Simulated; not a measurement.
# LuP: the band gap up the ladder of functionals

How large is the gap of rocksalt LuP, if it has one, with PBE, r2SCAN, HSE06? One geometry serves all levels.

Code: an electronic-structure code. PAW datasets, plane waves. (Simulation; spin polarisation is off.)

### Step 1. Starting point

The cell was relaxed beforehand with r2SCAN.

Space group Fm-3m (No. 225), cubic; a = 5.520 Å in the conventional setting, 21.02 Å³ an atom. Around Lu lie 6 P at 2.76 Å; around P lie 6 Lu at 2.76 Å.

The structure in full:

```cif
data_structure
_symmetry_space_group_name_H-M 'Fm-3m'
_symmetry_Int_Tables_number 225
_cell_length_a 5.5199
_cell_length_b 5.5199
_cell_length_c 5.5199
_cell_angle_alpha 90.000
_cell_angle_beta 90.000
_cell_angle_gamma 90.000
_cell_volume 168.19
loop_
_atom_site_label
_atom_site_type_symbol
_atom_site_symmetry_multiplicity
_atom_site_Wyckoff_symbol
_atom_site_fract_x
_atom_site_fract_y
_atom_site_fract_z
_atom_site_occupancy
Lu1 Lu 4 a 0.00000 0.00000 0.00000 1
P1 P 4 b 0.50000 0.00000 0.00000 1
```

### Step 2. PBE bands along the symmetry lines

input.yaml

```yaml
crystal:
  lattice:
    - [0.0, 2.7599572906, 2.7599572906]
    - [2.7599572906, 0.0, 2.7599572906]
    - [2.7599572906, 2.7599572906, 0.0]
  atoms:
    - { symbol: Lu, position: [0.0, 0.0, 0.0] }
    - { symbol: P, position: [0.5, 0.5, 0.5] }
kpoints:
  mp_grid: { grid: [8, 8, 8] }
  band_path:
    path:
      - [[0.0, 0.0, 0.0], [0.5, 0.0, 0.5], [0.625, 0.25, 0.625]]
      - [[0.375, 0.375, 0.75], [0.0, 0.0, 0.0], [0.5, 0.5, 0.5], [0.5, 0.25, 0.75], [0.5, 0.0, 0.5]]
    npoints: 10
hamiltonian:
  xc: pbe
scf:
  occupations: { method: fermi_dirac, width: 0.02 }
  n_extra_bands: 4
output:
  forces: true
  stress: true
  eigenvalues: true
  write_density: true
  write_potential: true
  elf: true
  volumetric_format: npy
```

Launch:

```
$ dft run input.yaml --threads 2 --pin off --max-ram 2211MiB --backend cpu --events-out ev --progress --plain --runs-dir out
```

Log:

```text
Warning: RAYON_NUM_THREADS=2 ignored (pool sized by the plan → 2); use --threads N
scf.n_extra_bands = 4 over 15 filled bands (N_el = 30.0): the run solves 19 bands
Engine: dft, aarch64-unknown-linux-gnu
Pseudopotentials: kind: paw
Pseudopotential: Lu, paw, valence charge 25, recommended cutoff 420 eV (normal), Lu.paw
Pseudopotential: P, paw, valence charge 5, recommended cutoff 420 eV (normal), P.paw
Functional definition: PBE
  parameter kappa = 0.804
  parameter beta = 0.06672455060314922
  exchange = pbe_x(kappa = kappa, mu = beta*pi^2/3)
  correlation = pbe_c(beta = beta)
Crystal: 2 atoms, lattice volume = 42.047 Å³
Basis set: ecut = 420 eV, 869 PW (Γ), exchange–correlation on 54×54×54 points (8 copies of the dense FFT grid, shifted against one another)
Bands: 19, of which v1, the nominal top of the filled ones, is band 15 counted from 1 (14 counted from 0)
Symmetry: 48 space group operations
Space group: Fm-3m (ITA 225), of the structure as read, at distance tolerance 3.5e-5 Å
k-points: 29 of 512
Non-local potential: Lu, projectors of the file, l = 0: 3, l = 1: 2, l = 2: 2, l = 3: 3
Non-local potential: P, projectors of the file, l = 0: 2, l = 1: 2, l = 2: 2
PAW form: soft (Blöchl's): semilocal exchange-correlation on the pseudo side does not see the compensation charge
PAW one-centre angular grid: Lu, 590 points (default); XC on 64 Gauss nodes
PAW one-centre angular grid: P, 110 points (default); XC on 64 Gauss nodes
Initial density: superposition of atomic densities (neutral atoms: chi_scale 0, normalization atom), corrected by the library's trained network
Initial wavefunctions: pseudopotential atomic-orbital guess
Functional: x = pbe(κ = 0.804, μ = 0.2195149727645171), c = pbe(β = 0.06672455060314922)
SCF iter   1: F=—  HF=-15491.260766 eV  |F-HF|=—  |Δ(HF+E_count)|=         —  Δρ=7.58e-4  dr2=2.18e-4  ethr=1.77e-3  ⟨swp⟩=5.8  Hψ=3224  notcnv=0
preconditioner: auto → none  [insulator: Δε(μ)=0.433 eV  Ē_g=12.970 eV  σ=0.020 eV  W_gap=0.50  n_scr=14 (ndim 8)  ℏωp=30.3 eV  f_vac=0.000  D(μ)=0.59/eV (n_scr^D=0)  ε∞_Penn≈6.5]
SCF iter   2: F=—  HF=-15491.259487 eV  |F-HF|=—  |Δ(HF+E_count)|=   1.28e-3  Δρ=4.04e-4  dr2=3.23e-5  ethr=7.27e-7  ⟨swp⟩=3.9  Hψ=1924  notcnv=0  defer=1
SCF iter   3: F=—  HF=-15491.259497 eV  |F-HF|=—  |Δ(HF+E_count)|=   1.01e-5  Δρ=2.84e-4  dr2=1.63e-5  ethr=1.08e-7  ⟨swp⟩=3.1  Hψ=1283  notcnv=0  defer=1
SCF iter   4: F=—  HF=-15491.259496 eV  |F-HF|=—  |Δ(HF+E_count)|=   1.21e-6  Δρ=9.13e-5  dr2=1.18e-6  ethr=5.44e-8  ⟨swp⟩=3.1  Hψ=1215  notcnv=0  defer=1
iter 5 did not close the SCF: its close was put off for the readings that it lacked (scf_convergence_deferred on its scf_iter line)
SCF iter   5: F=-15491.259497 eV  HF=-15491.259497 eV  |F-HF|=6.73e-9  |Δ(HF+E_count)|=   1.29e-6  Δρ=1.42e-5  dr2=4.44e-8  ethr=3.92e-9  ⟨swp⟩=2.2  Hψ=996  notcnv=0  defer=1
SCF iter   6: F=-15491.259497 eV  HF=-15491.259497 eV  |F-HF|=4.29e-10  |Δ(HF+E_count)|=   2.82e-8  Δρ=1.92e-6  dr2=5.64e-10  ethr=1.48e-10  ⟨swp⟩=10.7  Hψ=5439  notcnv=0
SCF 1 converged in 6 iterations: F = -15491.259497 eV  dr2 = 5.64e-10
NSCF: frozen V_eff on 62 k-points
SCF converged after 6 iterations
Free energy (F): -15491.259497 eV
Harris-Foulkes:  -15491.259497 eV  (|F-HF|=4.29e-10)
Internal energy: -15491.258843 eV  (E = F + TS)
E sigma→0 (E₀):  -15491.259170 eV
Entropy (-TS):   -0.000654 eV (-0.327 meV/atom)
Fermi energy:    12.475096 eV
--- Per-component energies (eV) ---
  E_band       = 11.833768
  E_kinetic    = 490.916526
  E_local      = -7135.582382  (includes V_loc(G=0)·N_el)
  E_nonlocal   = 608.873730
  E_hartree    = 3011.368359
  E_xc         = -281.625701
  E_vxc        = -321.619441  (∫ρ·V_xc dr)
  E_paw        = -7942.734861  (= ΣΔE_a)
  E_vpaw       = 346.508065  (= ΣTr[D̂ρ^β])
  E_aug_tail   = 0.000039  (compensation charges beyond the density's cutoff)
  E_ewald      = -4242.474552
  E_smearing   = -0.000654  (= −TS)
  E_closure    = -0.000000  (closes the sum)
  Σ components = -15491.259497   (vs F -15491.259497, Δ=0.00e0)
--- Forces (eV/Å), atoms counted from 1 ---
  atom   1  Lu    -0.00000000     0.00000000     0.00000000
  atom   2  P      0.00000000    -0.00000000     0.00000000
  max |Σ_I F_I| component: 2.43e-30 eV/Å
--- Stress (GPa, compression-positive) ---
        0.256578       0.000000       0.000000
       -0.000000       0.256578      -0.000000
       -0.000000       0.000000       0.256578
  P = ⅓ Tr σ = 0.2566 GPa (2.566 kbar)
--- Band table (eV; the first three rows and the last of 29) ---
  k-point 0: bands = ["-43.0939", "-13.7352", "-13.7352", "-13.7352", "1.4770", "8.0466", "8.0466", "8.0466", "8.0989", "8.1539", "8.1539", "8.1539", "13.1464", "13.1464", "13.1464", "14.1880", "14.1880", "14.1880", "15.0217"]
  k-point 1: bands = ["-43.0931", "-13.7628", "-13.7381", "-13.7381", "1.6954", "8.0382", "8.0562", "8.0562", "8.1024", "8.1475", "8.1475", "8.1542", "11.7750", "12.3184", "12.3184", "14.5491", "14.5491", "14.6383", "16.0766"]
  k-point 2: bands = ["-43.0911", "-13.8287", "-13.7452", "-13.7452", "2.2923", "8.0104", "8.0829", "8.0829", "8.1110", "8.1333", "8.1333", "8.1548", "9.9163", "11.3196", "11.3196", "15.0035", "15.3483", "15.3483", "17.9594"]
  k-point 28: bands = ["-43.0867", "-13.8447", "-13.8447", "-13.8030", "3.2764", "8.0667", "8.1036", "8.1036", "8.1298", "8.1298", "8.1389", "8.1527", "9.8878", "9.8878", "9.9391", "15.8049", "15.8049", "16.1859", "18.3363"]
```

Run time: 1.4 s. Hardware: 2 threads of Arm Neoverse V2, shared host; peak memory 0.31 GiB.

Levels at the named points, in eV from the top of band v (v: the last filled band by count, c: the next):

| point | v−1 | v | c | c+1 |
| --- | --- | --- | --- | --- |
| Γ | 0.00 | 0.00 | 1.04 | 1.04 |
| X | -1.36 | -1.36 | -1.13 | 2.72 |
| U | -3.52 | -2.09 | 0.84 | 4.01 |
| K | -3.52 | -2.09 | 0.84 | 4.01 |
| L | -2.71 | -2.71 | 3.47 | 4.19 |
| W | -3.26 | -3.21 | 2.66 | 2.66 |

Bands v and c along the path (eV from the top of v):

```
distance (1/Å)  point      v      c
          0.00      Γ   0.00   1.04
          0.23         -0.52   0.74
          0.46         -1.04   0.09
          0.68         -1.29  -0.55
          0.91         -1.36  -0.98
          1.14      X  -1.36  -1.13
          1.22         -1.40  -0.81
          1.30         -1.53  -0.43
          1.38         -1.70  -0.05
          1.46         -1.90   0.37
          1.54      U  -2.09   0.84
          1.54      K  -2.09   0.84
          1.66         -2.34   1.65
          1.90         -2.53   3.02
          2.14         -2.16   2.11
          2.39         -1.21   1.44
          2.63         -0.23   1.09
          2.75      Γ   0.00   1.04
          2.85         -0.20   1.12
          3.04         -1.05   1.53
          3.24         -1.83   1.86
          3.44         -2.38   2.37
          3.64         -2.68   3.17
          3.73      L  -2.71   3.47
          3.81         -2.70   3.39
          3.98         -2.62   3.10
          4.14         -2.54   2.79
          4.30         -2.61   2.41
          4.46         -2.96   2.53
          4.54      W  -3.21   2.66
          4.60         -3.14   2.22
          4.71         -2.86   1.35
          4.82         -2.42   0.52
          4.94         -1.86  -0.24
          5.05         -1.42  -0.91
          5.11      X  -1.36  -1.13
```

At the PBE level the bands overlap by 1.13 eV: a metal.

Axes a, b and c in the maps are those of this run's conventional cell (a, b, c = 5.520, 5.520, 5.520 Å).

Density in a lattice plane of the grid's cell (edges 5.52 and 5.52 Å, at 0.000 of the third edge), which holds Lu and P.

Ten even steps from '0' (0.03 e/Å³) to '9' (47.44 e/Å³):
```
642000000000000000000024
110000000000000000000001
000000000000000000000000
000000000000000000000000
000000000000000000000000
000000000000000000000000
000000000000000000000000
000000000001110000000000
000000000024642000000000
000000000037973000000000
000000000024642000000000
000000000001110000000000
000000000000000000000000
000000000000000000000000
000000000000000000000000
000000000000000000000000
000000000000000000000000
110000000000000000000001
642000000000000000000024
973000000000000000000037
```
Columns run along the first of these edges and rows up along the second, over one cell in 24 and 20 even steps from the bottom left corner. Atoms in the plane (fractional): Lu at (0.00, 0.00), Lu at (0.50, 0.50), P at (0.00, 0.50), P at (0.50, 0.00).

ELF in the same plane.

Ten even steps from '0' (0.02) to '9' (0.86):
```
999841389851015898314899
998521379986568997312589
764200368999999986300246
221001246788888764210012
333322222333333322222333
888764210012221001246788
999986300246764200368999
568997312589998521379986
015898314899999841389851
003898315899999851389830
015898314899999841389851
568997312589998521379986
999986300246764200368999
888764210012221001246788
333322222333333322222333
221001246788888764210012
764200368999999986300246
998521379986568997312589
999841389851015898314899
999851389830003898315899
```
Columns run along the first of these edges and rows up along the second, over one cell in 24 and 20 even steps from the bottom left corner. Atoms in the plane (fractional): Lu at (0.00, 0.00), Lu at (0.50, 0.50), P at (0.00, 0.50), P at (0.50, 0.00).

Both are smooth fields of the valence electrons: close to the nuclei they are not physical.

The highest ELF values outside the cores: 0.84 in the shell around P, 0.9 Å from P.

### Step 3. r2SCAN

The levels are read at the listed k-points alone.

input.yaml

```yaml
crystal:
  lattice:
    - [0.0, 2.7599572906, 2.7599572906]
    - [2.7599572906, 0.0, 2.7599572906]
    - [2.7599572906, 2.7599572906, 0.0]
  atoms:
    - { symbol: Lu, position: [0.0, 0.0, 0.0] }
    - { symbol: P, position: [0.5, 0.5, 0.5] }
kpoints:
  mp_grid: { grid: [8, 8, 8] }
  band_path:
    path:
      - [0.0, 0.0, 0.0]
      - [0.5, 0.0, 0.5]
      - [0.625, 0.25, 0.625]
      - [0.375, 0.375, 0.75]
      - [0.5, 0.5, 0.5]
      - [0.5, 0.25, 0.75]
    npoints: 1
hamiltonian:
  xc: r2scan
scf:
  occupations: { method: fermi_dirac, width: 0.02 }
  n_extra_bands: 4
output:
  forces: true
  stress: true
  eigenvalues: true
```

Launch:

```
$ dft run input.yaml --threads 2 --pin off --max-ram 2211MiB --backend cpu --events-out ev --progress --plain --runs-dir out
```

Log, cut to the lines that bear on the results:

```text
Warning: RAYON_NUM_THREADS=2 ignored (pool sized by the plan → 2); use --threads N
scf.n_extra_bands = 4 over 15 filled bands (N_el = 30.0): the run solves 19 bands
[...]
Pseudopotentials: kind: paw
Pseudopotential: Lu, paw, valence charge 25, recommended cutoff 500 eV (meta_gga), Lu.paw
Pseudopotential: P, paw, valence charge 5, recommended cutoff 500 eV (meta_gga), P.paw
Functional definition: r2SCAN
[...]
Crystal: 2 atoms, lattice volume = 42.047 Å³
Basis set: ecut = 500 eV, 1067 PW (Γ), exchange–correlation on 120×120×120 points (64 copies of the dense FFT grid, shifted against one another)
Bands: 19, of which v1, the nominal top of the filled ones, is band 15 counted from 1 (14 counted from 0)
Symmetry: 48 space group operations
Space group: Fm-3m (ITA 225), of the structure as read, at distance tolerance 3.5e-5 Å
k-points: 29 of 512
[...]
SCF iter   8: F=-15506.474649 eV  HF=-15506.474649 eV  |F-HF|=4.88e-9  |Δ(HF+E_count)|=   3.70e-8  Δρ=4.58e-6  dr2=1.10e-8  dr2_τ=2.73e-10  ethr=3.33e-10  ⟨swp⟩=6.4  Hψ=2621  notcnv=0
[...]
NSCF: frozen V_eff on 6 k-points
SCF converged after 8 iterations
Free energy (F): -15506.474649 eV
[...]
E sigma→0 (E₀):  -15506.474225 eV
Entropy (-TS):   -0.000848 eV (-0.424 meV/atom)
Fermi energy:    12.391176 eV
[...]
--- Forces (eV/Å), atoms counted from 1 ---
  atom   1  Lu    -0.00000000    -0.00000000     0.00000000
  atom   2  P      0.00000000    -0.00000000    -0.00000000
[...]
--- Stress (GPa, compression-positive) ---
       -0.002008      -0.000000       0.000000
       -0.000000      -0.002008       0.000000
        0.000000      -0.000000      -0.002008
  P = ⅓ Tr σ = -0.0020 GPa (-0.020 kbar)
--- Band table (eV; the first three rows and the last of 29) ---
  k-point 0: bands = ["-44.8535", "-14.8409", "-14.8409", "-14.8409", "0.8986", "7.8983", "7.8983", "7.8983", "7.9646", "8.0168", "8.0168", "8.0168", "13.0270", "13.0270", "13.0270", "14.3582", "14.3582", "14.3582", "15.1364"]
[...]
```

Wall time 2.2 s (2 threads of Arm Neoverse V2, shared host); peak memory 0.43 GiB.

Levels at the named points, in eV from the top of band v (v: the last filled band by count, c: the next):

| point | v−1 | v | c | c+1 |
| --- | --- | --- | --- | --- |
| Γ | 0.00 | 0.00 | 1.33 | 1.33 |
| X | -1.42 | -1.42 | -0.88 | 3.29 |
| U | -3.63 | -2.17 | 1.16 | 4.46 |
| K | -3.63 | -2.17 | 1.16 | 4.46 |
| L | -2.79 | -2.79 | 3.93 | 4.61 |
| W | -3.34 | -3.26 | 3.00 | 3.00 |

At the r2SCAN level the bands overlap by 0.88 eV: a metal or semimetal.

### Step 4. HSE06

input.yaml

```yaml
crystal:
  lattice:
    - [0.0, 2.7599572906, 2.7599572906]
    - [2.7599572906, 0.0, 2.7599572906]
    - [2.7599572906, 2.7599572906, 0.0]
  atoms:
    - { symbol: Lu, position: [0.0, 0.0, 0.0] }
    - { symbol: P, position: [0.5, 0.5, 0.5] }
kpoints:
  mp_grid: { grid: [6, 6, 6] }
hamiltonian:
  xc: hse06
scf:
  occupations: { method: fermi_dirac, width: 0.02 }
  n_extra_bands: 4
output:
  forces: true
  stress: true
  eigenvalues: true
  write_density: true
  write_potential: true
  elf: true
  volumetric_format: npy
```

Launch:

```
$ dft run input.yaml --threads 2 --pin off --max-ram 2211MiB --backend cpu --events-out ev --progress --plain --runs-dir out
```

Log, cut to the lines that bear on the results:

```text
Warning: output.stress: scf.convergence.dr2_threshold = 1e-7 eV (the SCF's general default) is looser than the 2e-10 eV advised for a printed stress (1e-10 eV for each atom of the cell: 2). What an SCF threshold leaves in a stress goes as its square root, and in the free energy as the [...]
Warning: output.stress: scf.exx.energy_threshold = 1e-6 eV is looser than the 2e-8 eV advised for a stress under a hybrid functional (1e-8 eV for each atom of the cell: 2). Every SCF of the exchange loop can meet its threshold on dr2 while the loop round them stops early: no threshold on [...]
Warning: RAYON_NUM_THREADS=2 ignored (pool sized by the plan → 2); use --threads N
scf.n_extra_bands = 4 over 15 filled bands (N_el = 30.0): the run solves 19 bands
[...]
Pseudopotentials: kind: paw
Pseudopotential: Lu, paw, valence charge 25, recommended cutoff 420 eV (normal), Lu.paw
Pseudopotential: P, paw, valence charge 5, recommended cutoff 420 eV (normal), P.paw
Functional definition: HSE06
[...]
Crystal: 2 atoms, lattice volume = 42.047 Å³
Basis set: ecut = 420 eV, 869 PW (Γ), exchange–correlation on 54×54×54 points (8 copies of the dense FFT grid, shifted against one another)
[...]
hybrid outer 2: dexx = +1.572e-6 eV, tail = 7.96e-8 eV, Δε = 8.14e-3 eV (about 2.98e-4 eV left of the loop's levels)
hybrid SCF converged: 2 outer / 11 inner (+9 warm-up), last move |dexx| = 1.57e-6 eV, tail = 7.96e-8 eV
Stability not checked: this state was not tested for a lower state beside it, because the functional holds exact exchange (a hybrid, or Hartree-Fock), whose exchange loop this test does not read (fock_operator; see scf.lower_state_search)
Free energy (F): -15491.793995 eV
Frozen-core exchange: fock
[...]
E sigma→0 (E₀):  -15491.793995 eV
Entropy (-TS):   -0.000000 eV (-0.000 meV/atom)
Fermi energy:    12.371155 eV
[...]
--- Forces (eV/Å), atoms counted from 1 ---
  atom   1  Lu     0.00000000    -0.00000000     0.00000000
  atom   2  P      0.00000000    -0.00000000     0.00000000
[...]
--- Stress (GPa, compression-positive) ---
        1.242905      -0.000000      -0.000000
        0.000000       1.242905       0.000000
       -0.000000       0.000000       1.242905
  P = ⅓ Tr σ = 1.2429 GPa (12.429 kbar)
--- Band table (eV; the first three rows and the last of 16) ---
  k-point 0: bands = ["-46.3159", "-15.6337", "-15.6337", "-15.6337", "-0.1176", "5.1011", "5.1011", "5.1011", "5.1243", "5.1734", "5.1734", "5.1734", "12.8641", "12.8641", "12.8641", "14.6035", "14.6035", "14.6035", "15.4373"]
[...]
```

Run time: 22 s. Hardware: 2 threads of Arm Neoverse V2, shared host; peak memory 1.3 GiB.

With HSE06 the last filled band overlaps the next by 0.72 eV among the points of the k mesh, so there is no gap.

### Step 5. All levels side by side

| level | gap (eV) | kind | from PBE (eV) |
| --- | --- | --- | --- |
| PBE | -1.13 | overlap | 0 |
| r2SCAN | -0.88 | overlap | +0.25 |
| HSE06 | -0.72 | overlap, mesh only | +0.41 |

Meshes: PBE 8×8×8, r2SCAN 8×8×8, HSE06 6×6×6. Gaps marked «mesh only» don't see the path that PBE's does.

Every level leaves the bands touching or overlapping. Spin-orbit coupling is left out, though the cell holds Lu (Z = 71); in an element this heavy it can shift bands and gaps by tenths of an eV.
